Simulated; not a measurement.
# Cs2BH5: a trial structure relaxed, part 2 of 2

Where does this trial cell of Cs2BH5 go when cell and atoms are let free?

DFT PBE, scalar-relativistic, plane waves, PAW. The steps go on from the part before.

## 4. Relaxation on the finer mesh

The end of the coarse run is made exact in the group found at a tolerance of 0.06 Å and reduced to its primitive cell.

Contents of input.yaml:

```yaml
crystal:
  lattice:
    - [-2.6666823463, 2.6666823463, 5.270022145]
    - [2.6666823463, -2.6666823463, 5.270022145]
    - [2.6666823463, 2.6666823463, -5.270022145]
  atoms:
    - { symbol: Cs, position: [0.75, 0.25, 0.5] }
    - { symbol: Cs, position: [0.25, 0.75, 0.5] }
    - { symbol: B, position: [0.0, 0.0, 0.0] }
    - { symbol: H, position: [0.5, 0.0, 0.5] }
    - { symbol: H, position: [0.0, 0.5, 0.5] }
    - { symbol: H, position: [0.1119277037, 0.1119277037, 0.0] }
    - { symbol: H, position: [0.8880722963, 0.8880722963, 0.0] }
    - { symbol: H, position: [0.5, 0.5, 0.0] }
basis:
  ecutwfc: 420
kpoints:
  mp_grid: { grid: [10, 10, 10] }
hamiltonian:
  xc: pbe
scf:
  occupations: { method: gaussian, width: 0.1 }
output:
  forces: true
  stress: true
  eigenvalues: true
relax:
  adjacent_minimum: "off"
  f_tol: 0.01
  max_steps: 80
  cell: { stress_tol: 0.05 }
```

Launch:

```bash
dft run input.yaml --threads 1 --pin off --max-ram 2048MiB --backend cpu --events-out ev --progress --plain --runs-dir out
```

Standard output:

```text
Warning: RAYON_NUM_THREADS=1 ignored (pool sized by the plan → 1); use --threads N
Engine: dft, aarch64-unknown-linux-gnu
Pseudopotentials: kind: paw
Pseudopotential: Cs, paw, valence charge 9, recommended cutoff 420 eV (normal), Cs.paw
Pseudopotential: B, paw, valence charge 3, recommended cutoff 420 eV (normal), B.paw
Pseudopotential: H, paw, valence charge 1, recommended cutoff 420 eV (normal), H.paw
Functional definition: PBE
  parameter kappa = 0.804
  parameter beta = 0.06672455060314922
  exchange = pbe_x(kappa = kappa, mu = beta*pi^2/3)
  correlation = pbe_c(beta = beta)
Crystal: 8 atoms, lattice volume = 149.905 Å³
Basis set: ecut = 420 eV, 2929 PW (Γ), exchange–correlation on 90×90×90 points (8 copies of the dense FFT grid, shifted against one another)
Bands: 21, of which v1, the nominal top of the filled ones, is band 13 counted from 1 (12 counted from 0)
Symmetry: 16 space group operations
Space group: I4/mmm (ITA 139), of the structure as read, at distance tolerance 5.3e-5 Å
k-points: 102 of 1000
Non-local potential: Cs, projectors of the file, l = 0: 3, l = 1: 2, l = 2: 2, l = 3: 2
Non-local potential: B, projectors of the file, l = 0: 2, l = 1: 2, l = 2: 1
Non-local potential: H, projectors of the file, l = 0: 2, l = 1: 1
PAW form: soft (Blöchl's): semilocal exchange-correlation on the pseudo side does not see the compensation charge
PAW one-centre angular grid: Cs, 194 points (default); XC on 64 Gauss nodes
PAW one-centre angular grid: B, 110 points (default); XC on 64 Gauss nodes
PAW one-centre angular grid: H, 110 points (default); XC on 64 Gauss nodes
Initial density: superposition of atomic densities (neutral atoms: chi_scale 0, normalization atom), corrected by the library's trained network
Initial wavefunctions: pseudopotential atomic-orbital guess
Functional: x = pbe(κ = 0.804, μ = 0.2195149727645171), c = pbe(β = 0.06672455060314922)
SCF iter   1: F=—  HF=-11571.282857 eV  |F-HF|=—  |Δ(HF+E_count)|=         —  Δρ=6.84e-3  dr2=1.38e-1  ethr=1.77e-3  ⟨swp⟩=9.4  Hψ=13713  notcnv=0  defer=2
preconditioner: auto → Kerker (q_TF=auto, 2.037 Å⁻¹)  [metal: Δε(μ)=0.004 eV  Ē_g=10.029 eV  σ=0.100 eV  W_gap=0.02  n_scr=14 (ndim 8)  ℏωp=14.2 eV  f_vac=0.000  D(μ)=3.71/eV (n_scr^D=22)]
SCF iter   2: F=—  HF=-11571.267740 eV  |F-HF|=—  |Δ(HF+E_count)|=   1.51e-2  Δρ=3.56e-3  dr2=4.18e-2  ethr=5.29e-4  ⟨swp⟩=1.0  Hψ=2958  notcnv=0  defer=4
SCF iter   3: F=—  HF=-11571.262603 eV  |F-HF|=—  |Δ(HF+E_count)|=   5.14e-3  Δρ=8.35e-4  dr2=2.03e-3  ethr=1.61e-4  ⟨swp⟩=2.0  Hψ=2144  notcnv=0  defer=4
SCF iter   4: F=—  HF=-11571.262807 eV  |F-HF|=—  |Δ(HF+E_count)|=   2.04e-4  Δρ=3.11e-4  dr2=4.80e-4  ethr=7.79e-6  ⟨swp⟩=2.3  Hψ=2705  notcnv=0  defer=4
SCF iter   5: F=—  HF=-11571.262795 eV  |F-HF|=—  |Δ(HF+E_count)|=   1.21e-5  Δρ=1.46e-4  dr2=4.63e-5  ethr=1.84e-6  ⟨swp⟩=1.3  Hψ=1947  notcnv=0  defer=4
SCF iter   6: F=—  HF=-11571.262830 eV  |F-HF|=—  |Δ(HF+E_count)|=   3.52e-5  Δρ=7.09e-5  dr2=1.16e-5  ethr=1.78e-7  ⟨swp⟩=2.2  Hψ=2487  notcnv=0  defer=8
SCF iter   7: F=—  HF=-11571.262832 eV  |F-HF|=—  |Δ(HF+E_count)|=   1.71e-6  Δρ=1.99e-5  dr2=8.99e-7  ethr=4.47e-8  ⟨swp⟩=2.5  Hψ=2662  notcnv=0  defer=11
SCF iter   8: F=-11571.262832 eV  HF=-11571.262832 eV  |F-HF|=6.06e-9  |Δ(HF+E_count)|=   2.06e-7  Δρ=3.53e-6  dr2=2.22e-8  ethr=3.85e-10  ⟨swp⟩=9.0  Hψ=11355  notcnv=0
SCF 1 converged in 8 iterations: F = -11571.262832 eV  dr2 = 2.22e-8
relax step   1: F+E_penalty+E_count = -11571.26283240 eV  Δ(F+E_penalty+E_count) = +0.000e0 eV  max|allowed force component| = 4.080e-2 eV/Å  Δτ_max = 0.0000 Å  P = -0.164 GPa  Ω = 149.905 Å³  (8 SCF iters, dr2 threshold 1.00e-7 eV, accepted)
Crystal: 8 atoms, lattice volume = 148.457 Å³
Basis set: ecut = 420 eV, 2897 PW (Γ), exchange–correlation on 90×90×90 points (8 copies of the dense FFT grid, shifted against one another)
Initial density: handed on by an earlier stage of this run
Initial wavefunctions: those handed on with the density
iter 1 solved again at ethr=4.07e-6 eV; its pass at ethr=3.10e-3 eV (dr2=1.06e-3 eV) is discarded
SCF iter   1: F=—  HF=-11571.264655 eV  |F-HF|=—  |Δ(HF+E_count)|=         —  Δρ=8.02e-4  dr2=9.44e-4  ethr=4.07e-6  ⟨swp⟩=2.2  Hψ=12708  notcnv=0
preconditioner: auto → Kerker (q_TF=auto, 2.041 Å⁻¹)  [metal: Δε(μ)=0.004 eV  Ē_g=10.059 eV  σ=0.100 eV  W_gap=0.02  n_scr=14 (ndim 8)  ℏωp=14.3 eV  f_vac=0.000  D(μ)=4.02/eV (n_scr^D=30)]
SCF iter   2: F=—  HF=-11571.264548 eV  |F-HF|=—  |Δ(HF+E_count)|=   1.07e-4  Δρ=3.95e-4  dr2=2.11e-4  ethr=3.63e-6  ⟨swp⟩=1.0  Hψ=2142  notcnv=0
SCF iter   3: F=—  HF=-11571.264513 eV  |F-HF|=—  |Δ(HF+E_count)|=   3.51e-5  Δρ=7.78e-5  dr2=9.18e-6  ethr=8.13e-7  ⟨swp⟩=1.0  Hψ=2142  notcnv=0
SCF iter   4: F=—  HF=-11571.264538 eV  |F-HF|=—  |Δ(HF+E_count)|=   2.50e-5  Δρ=2.11e-5  dr2=1.07e-6  ethr=3.53e-8  ⟨swp⟩=2.1  Hψ=2887  notcnv=0
iter 5 did not close the SCF: its close was put off for the readings that it lacked (scf_convergence_deferred on its scf_iter line)
SCF iter   5: F=-11571.264538 eV  HF=-11571.264538 eV  |F-HF|=5.89e-9  |Δ(HF+E_count)|=  2.46e-10  Δρ=5.37e-6  dr2=8.00e-8  ethr=4.12e-9  ⟨swp⟩=2.3  Hψ=3105  notcnv=0
SCF iter   6: F=-11571.264538 eV  HF=-11571.264538 eV  |F-HF|=3.58e-10  |Δ(HF+E_count)|=   1.32e-8  Δρ=1.61e-6  dr2=7.11e-9  ethr=3.08e-10  ⟨swp⟩=3.4  Hψ=8603  notcnv=0
SCF 2 converged in 6 iterations: F = -11571.264538 eV  dr2 = 7.11e-9
relax step   2: F+E_penalty+E_count = -11571.26453796 eV  Δ(F+E_penalty+E_count) = -1.706e-3 eV  max|allowed force component| = 1.471e-2 eV/Å  Δτ_max = 0.0082 Å  P = +0.003 GPa  Ω = 148.457 Å³  energy of the carried Pulay correction = +6.799e-4 eV  (6 SCF iters, dr2 threshold 1.60e-7 eV, accepted)
Crystal: 8 atoms, lattice volume = 148.203 Å³
iter 1 solved again at ethr=9.36e-7 eV; its pass at ethr=3.10e-3 eV (dr2=2.43e-4 eV) is discarded
SCF iter   1: F=—  HF=-11571.264958 eV  |F-HF|=—  |Δ(HF+E_count)|=         —  Δρ=2.79e-4  dr2=2.55e-4  ethr=9.36e-7  ⟨swp⟩=2.3  Hψ=12374  notcnv=0
preconditioner: auto → Kerker (q_TF=auto, 2.041 Å⁻¹)  [metal: Δε(μ)=0.008 eV  Ē_g=10.061 eV  σ=0.100 eV  W_gap=0.05  n_scr=14 (ndim 8)  ℏωp=14.3 eV  f_vac=0.000  D(μ)=4.09/eV (n_scr^D=30)]
SCF iter   2: F=—  HF=-11571.264938 eV  |F-HF|=—  |Δ(HF+E_count)|=   2.02e-5  Δρ=1.31e-4  dr2=5.57e-5  ethr=9.36e-7  ⟨swp⟩=1.0  Hψ=2142  notcnv=0
SCF iter   3: F=—  HF=-11571.264957 eV  |F-HF|=—  |Δ(HF+E_count)|=   1.95e-5  Δρ=3.04e-5  dr2=2.00e-6  ethr=2.14e-7  ⟨swp⟩=1.0  Hψ=2142  notcnv=0
SCF iter   4: F=—  HF=-11571.264958 eV  |F-HF|=—  |Δ(HF+E_count)|=   2.57e-7  Δρ=1.14e-5  dr2=4.89e-7  ethr=7.71e-9  ⟨swp⟩=2.4  Hψ=3051  notcnv=0
iter 5 did not close the SCF: its close was put off for the readings that it lacked (scf_convergence_deferred on its scf_iter line)
SCF iter   5: F=-11571.264958 eV  HF=-11571.264958 eV  |F-HF|=1.56e-8  |Δ(HF+E_count)|=   2.57e-8  Δρ=3.99e-6  dr2=6.96e-8  ethr=1.88e-9  ⟨swp⟩=2.1  Hψ=2634  notcnv=0
SCF iter   6: F=-11571.264958 eV  HF=-11571.264958 eV  |F-HF|=1.42e-9  |Δ(HF+E_count)|=   4.23e-9  Δρ=1.47e-6  dr2=5.90e-9  ethr=2.68e-10  ⟨swp⟩=3.3  Hψ=8349  notcnv=0
SCF 3 converged in 6 iterations: F = -11571.264958 eV  dr2 = 5.90e-9
relax step   3: F+E_penalty+E_count = -11571.26495755 eV  Δ(F+E_penalty+E_count) = -4.196e-4 eV  max|allowed force component| = 2.597e-3 eV/Å  Δτ_max = 0.0011 Å  P = -0.020 GPa  Ω = 148.203 Å³  energy of the carried Pulay correction = +8.000e-4 eV  (6 SCF iters, dr2 threshold 7.54e-8 eV, accepted)
Crystal: 8 atoms, lattice volume = 147.708 Å³
iter 1 solved again at ethr=1.08e-6 eV; its pass at ethr=3.10e-3 eV (dr2=2.80e-4 eV) is discarded
SCF iter   1: F=—  HF=-11571.265292 eV  |F-HF|=—  |Δ(HF+E_count)|=         —  Δρ=2.77e-4  dr2=2.93e-4  ethr=1.08e-6  ⟨swp⟩=2.7  Hψ=12248  notcnv=0
preconditioner: auto → Kerker (q_TF=auto, 2.042 Å⁻¹)  [metal: Δε(μ)=0.008 eV  Ē_g=10.067 eV  σ=0.100 eV  W_gap=0.05  n_scr=14 (ndim 8)  ℏωp=14.3 eV  f_vac=0.000  D(μ)=4.08/eV (n_scr^D=30)]
SCF iter   2: F=—  HF=-11571.265266 eV  |F-HF|=—  |Δ(HF+E_count)|=   2.67e-5  Δρ=1.34e-4  dr2=6.65e-5  ethr=1.08e-6  ⟨swp⟩=1.0  Hψ=2142  notcnv=0
SCF iter   3: F=—  HF=-11571.265258 eV  |F-HF|=—  |Δ(HF+E_count)|=   7.42e-6  Δρ=3.17e-5  dr2=2.30e-6  ethr=2.56e-7  ⟨swp⟩=1.0  Hψ=2142  notcnv=0
SCF iter   4: F=—  HF=-11571.265282 eV  |F-HF|=—  |Δ(HF+E_count)|=   2.41e-5  Δρ=8.68e-6  dr2=2.99e-7  ethr=8.83e-9  ⟨swp⟩=2.0  Hψ=2578  notcnv=0
SCF iter   5: F=—  HF=-11571.265282 eV  |F-HF|=—  |Δ(HF+E_count)|=   3.50e-8  Δρ=3.14e-6  dr2=3.65e-8  ethr=1.15e-9  ⟨swp⟩=2.1  Hψ=2727  notcnv=0
SCF iter   6: F=—  HF=-11571.265282 eV  |F-HF|=—  |Δ(HF+E_count)|=   3.09e-9  Δρ=1.10e-6  dr2=5.60e-9  ethr=1.40e-10  ⟨swp⟩=2.2  Hψ=3094  notcnv=0
SCF iter   7: F=—  HF=-11571.265282 eV  |F-HF|=—  |Δ(HF+E_count)|=  3.69e-10  Δρ=3.72e-7  dr2=3.44e-10  ethr=2.15e-11  ⟨swp⟩=2.8  Hψ=3516  notcnv=0
SCF iter   8: F=-11571.265282 eV  HF=-11571.265282 eV  |F-HF|=9.09e-12  |Δ(HF+E_count)|=  1.13e-10  Δρ=8.83e-8  dr2=1.18e-11  ethr=1.00e-12  ⟨swp⟩=5.2  Hψ=7495  notcnv=0
SCF 4 converged in 8 iterations: F = -11571.265282 eV  dr2 = 1.18e-11
relax step   4: F+E_penalty+E_count = -11571.26528222 eV  Δ(F+E_penalty+E_count) = -3.247e-4 eV  max|allowed force component| = 1.765e-4 eV/Å  Δτ_max = 0.0004 Å  P = -0.004 GPa  Ω = 147.708 Å³  energy of the carried Pulay correction = +1.034e-3 eV  (8 SCF iters, accepted)
Initial wavefunctions: pseudopotential atomic-orbital guess (no wavefunctions were taken with the density)
iter 1 solved again at ethr=1.06e-6 eV; its pass at ethr=3.10e-3 eV (dr2=2.77e-4 eV) is discarded
SCF iter   1: F=—  HF=-11571.264280 eV  |F-HF|=—  |Δ(HF+E_count)|=         —  Δρ=2.86e-5  dr2=1.35e-7  ethr=1.06e-6  ⟨swp⟩=3.1  Hψ=18498  notcnv=0
eigensolver tolerance schedule: the retry pair's looser diagonalisation over-reported the residual by 2042.56 of it (diagonalisation noise at 2.35 of the residual, at the tolerance the schedule requests for it); recorded, not acted on — ethr = c·dr2/N_el stays at c = 1.0e-1
preconditioner: auto → Kerker (q_TF=auto, 2.042 Å⁻¹)  [metal: Δε(μ)=0.007 eV  Ē_g=10.067 eV  σ=0.100 eV  W_gap=0.04  n_scr=14 (ndim 8)  ℏωp=14.3 eV  f_vac=0.000  D(μ)=4.05/eV (n_scr^D=30)]
SCF iter   2: F=—  HF=-11571.264296 eV  |F-HF|=—  |Δ(HF+E_count)|=   1.58e-5  Δρ=1.53e-5  dr2=4.23e-8  ethr=5.21e-10  ⟨swp⟩=2.6  Hψ=3816  notcnv=0
SCF iter   3: F=—  HF=-11571.264296 eV  |F-HF|=—  |Δ(HF+E_count)|=   3.56e-7  Δρ=6.54e-7  dr2=6.26e-10  ethr=1.63e-10  ⟨swp⟩=2.0  Hψ=3256  notcnv=0
SCF iter   4: F=—  HF=-11571.264296 eV  |F-HF|=—  |Δ(HF+E_count)|=  4.37e-11  Δρ=2.77e-7  dr2=1.06e-10  ethr=2.41e-12  ⟨swp⟩=1.3  Hψ=2211  notcnv=0
iter 5 did not close the SCF: its close was put off for the readings that it lacked (scf_convergence_deferred on its scf_iter line)
SCF iter   5: F=-11571.264296 eV  HF=-11571.264296 eV  |F-HF|=1.82e-12  |Δ(HF+E_count)|=  1.64e-11  Δρ=6.47e-8  dr2=6.29e-12  ethr=1.00e-12  ⟨swp⟩=1.0  Hψ=2142  notcnv=0
SCF iter   6: F=-11571.264296 eV  HF=-11571.264296 eV  |F-HF|=1.82e-12  |Δ(HF+E_count)|=  9.09e-12  Δρ=1.67e-8  dr2=5.27e-13  ethr=1.00e-12  ⟨swp⟩=3.9  Hψ=7895  notcnv=0
SCF 5 converged in 6 iterations: F = -11571.264296 eV  dr2 = 5.27e-13
relax step   5: F+E_penalty+E_count = -11571.26429599 eV  Δ(F+E_penalty+E_count) = +9.862e-4 eV  max|allowed force component| = 6.142e-4 eV/Å  Δτ_max = 0.0000 Å  P = -0.010 GPa  Ω = 147.708 Å³  stress off target by 2.21e-2 GPa  SCF on the basis re-selected at this cell (its energy is not comparable with the rows above)  (6 SCF iters)
basis re-selected at this cell: Δ(F+E_penalty+E_count) = +9.862e-4 eV, ΔP = -0.005 GPa vs the last step (what re-selecting the basis moved, of the pressure what is left beyond the Pulay correction that the steps carried, after the strain that the cell walked since its last selection, with what the two solves' SCF thresholds leave and, on support functions, any second-order correction that the steps lacked; it is no measure of the basis error at this ecutwfc). This SCF's stress stands 2.21e-2 GPa from its target on what of the cell is left free (relax.cell.stress_tol is 5.00e-2 GPa) and its largest allowed force component is 6.14e-4 eV/Å (relax.f_tol is 1.00e-2 eV/Å): within both
SCF converged after 6 iterations
Free energy (F): -11571.264296 eV
Harris-Foulkes:  -11571.264296 eV  (|F-HF|=1.82e-12)
Internal energy: -11571.244056 eV  (E = F + TS)
E sigma→0 (E₀):  -11571.254176 eV
Entropy (-TS):   -0.020240 eV (-2.530 meV/atom)
Fermi energy:    4.182575 eV
--- Per-component energies (eV) ---
  E_band       = -137.265506
  E_kinetic    = 391.944537
  E_local      = -606.850432  (includes V_loc(G=0)·N_el)
  E_nonlocal   = 79.926298
  E_hartree    = 193.916377
  E_xc         = -421.282407
  E_vxc        = -343.301102  (∫ρ·V_xc dr)
  E_paw        = -10214.193081  (= ΣΔE_a)
  E_vpaw       = -46.811947  (= ΣTr[D̂ρ^β])
  E_aug_tail   = -0.005616  (compensation charges beyond the density's cutoff)
  E_ewald      = -994.699731
  E_smearing   = -0.020240  (= −TS)
  E_closure    = 0.000000  (closes the sum)
  Σ components = -11571.264296   (vs F -11571.264296, Δ=0.00e0)
--- Forces (eV/Å), atoms counted from 1 ---
  atom   1  Cs     0.00000000     0.00000000     0.00000000
  atom   2  Cs    -0.00000000    -0.00000000     0.00000000
  atom   3  B     -0.00000000     0.00000000     0.00000000
  atom   4  H      0.00000000     0.00000000     0.00000000
  atom   5  H      0.00000000     0.00000000     0.00000000
  atom   6  H      0.00000000    -0.00000000     0.00061422
  atom   7  H      0.00000000     0.00000000    -0.00061422
  atom   8  H     -0.00000000     0.00000000    -0.00000000
  max |Σ_I F_I| component: 1.73e-18 eV/Å
--- Stress (GPa, compression-positive) ---
       -0.003499      -0.000000      -0.000000
       -0.000000      -0.003499      -0.000000
        0.000000      -0.000000      -0.022068
  P = ⅓ Tr σ = -0.0097 GPa (-0.097 kbar)
--- Band table (eV; the first three rows and the last of 102) ---
  k-point 0: bands = ["-18.6297", "-18.2462", "-6.0993", "-6.0993", "-5.4180", "-5.0370", "-5.0043", "-4.7617", "-4.7617", "-2.6143", "1.4643", "3.8283", "3.8283", "3.8970", "4.0058", "5.6163", "6.3460", "6.4488", "8.8705", "8.8705", "10.7742"]
  k-point 1: bands = ["-18.6119", "-18.2643", "-6.1520", "-5.9734", "-5.3746", "-5.2751", "-5.0319", "-4.7443", "-4.6875", "-2.5969", "1.3983", "3.4172", "3.9286", "4.1677", "4.4195", "5.7636", "6.2708", "6.7252", "8.9008", "8.9682", "10.2587"]
  k-point 2: bands = ["-18.5644", "-18.3109", "-6.2762", "-5.7450", "-5.6276", "-5.2664", "-5.1022", "-4.6985", "-4.6142", "-2.5630", "1.2879", "3.0750", "3.9986", "4.5402", "5.0687", "6.1968", "6.2472", "7.5122", "8.9368", "9.2378", "9.3990"]
  k-point 101: bands = ["-18.6220", "-18.2521", "-6.1882", "-6.1187", "-6.1187", "-4.7581", "-4.7521", "-4.7521", "-4.1431", "-2.8964", "2.1595", "2.5816", "4.3336", "4.3336", "4.9661", "5.6616", "5.6851", "6.5574", "7.7722", "7.7722", "9.1295"]
--- Relaxed structure (4 steps of the walk, 4 accepted, 1 SCFs on fresh bases) ---
  F+E_penalty+E_count = -11571.26429599 eV   max|allowed force component| = 6.142e-4 eV/Å   (the final SCF, on the basis selected at the relaxed cell)
  cell:  # Å, volume = 147.7085 Å³
    - [-2.652930479317987, 2.652930479317987, 5.246789706134787]
    - [2.652930479317987, -2.652930479317987, 5.246789706134787]
    - [2.652930479317987, 2.652930479317987, -5.246789706134787]
  atoms:
    - { symbol: Cs, position: [0.75, 0.25, 0.5] }
    - { symbol: Cs, position: [0.25, 0.75, 0.5] }
    - { symbol: B, position: [-1.928719668985677e-21, -1.9287196689857734e-21, -8.604568054342113e-35] }
    - { symbol: H, position: [0.5, -1.9287196689857817e-21, 0.5] }
    - { symbol: H, position: [-1.9287196689857133e-21, 0.5, 0.5] }
    - { symbol: H, position: [0.1125713083546832, 0.1125713083546832, -1.023680667107324e-34] }
    - { symbol: H, position: [0.8874286916453166, 0.8874286916453166, -9.908550774376414e-35] }
    - { symbol: H, position: [0.5, 0.5, 2.5727966723046127e-34] }
```

It took 93 s on 1 thread of Arm Neoverse V1, shared host; peak memory 0.6 GiB.

Relaxation path:

```csv
step,energy from step 1 (eV/cell),largest force component (eV/Å),pressure (GPa),volume (Å³)
1,0.0000,0.0408,-0.16,149.90
2,-0.0017,0.0147,0.00,148.46
3,-0.0021,0.0026,-0.02,148.20
4,-0.0024,0.0002,0.00,147.71
5,-0.0015,0.0006,-0.01,147.71
```

Step 1 is the start. Step 5 repeats the geometry before it on a plane-wave basis chosen anew for that cell, so its energy need not be comparable with the rows above.

Lengths and angles in the start's conventional setting:

|  | before | after | change |
| --- | --- | --- | --- |
| a (Å) | 5.333 | 5.306 | -0.5 % |
| b (Å) | 5.333 | 5.306 | -0.5 % |
| c (Å) | 10.540 | 10.494 | -0.4 % |
| volume (Å³/atom) | 18.74 | 18.46 | -1.5 % |
| shortest distance (Å) | 1.180 | 1.181 | +0.1 % |
| space group (0.01 Å) | I4/mmm | I4/mmm | same |

The run keeps the 16 symmetry operations of the start, so it could not have lowered the symmetry.

## 5. What came out

The summary covers parts 1 to 2. Changes of volume or cell count from the first structure of part 1.

| quantity | value |
| --- | --- |
| symmetry at the end (tolerance 0.05 Å) | space group I4/mmm (No. 139) |
| conventional cell | a = 5.306 Å, b = 5.306 Å, c = 10.494 Å, α = 90.00°, β = 90.00°, γ = 90.00° |
| volume | 18.46 Å³/atom |
| energy over the elements (uncorrected; H, N, O, F and Cl as molecules) | +0.69 eV/atom |
| gap on the mesh | none (metal) |

In words: The space group I4/mmm (No. 139) is kept, and the volume per atom shrinks by 6.7 % from the first guess. With a positive formation energy it can't be a ground state. No finished test with a distortion of lower symmetry is shown, so the end may be a saddle point.
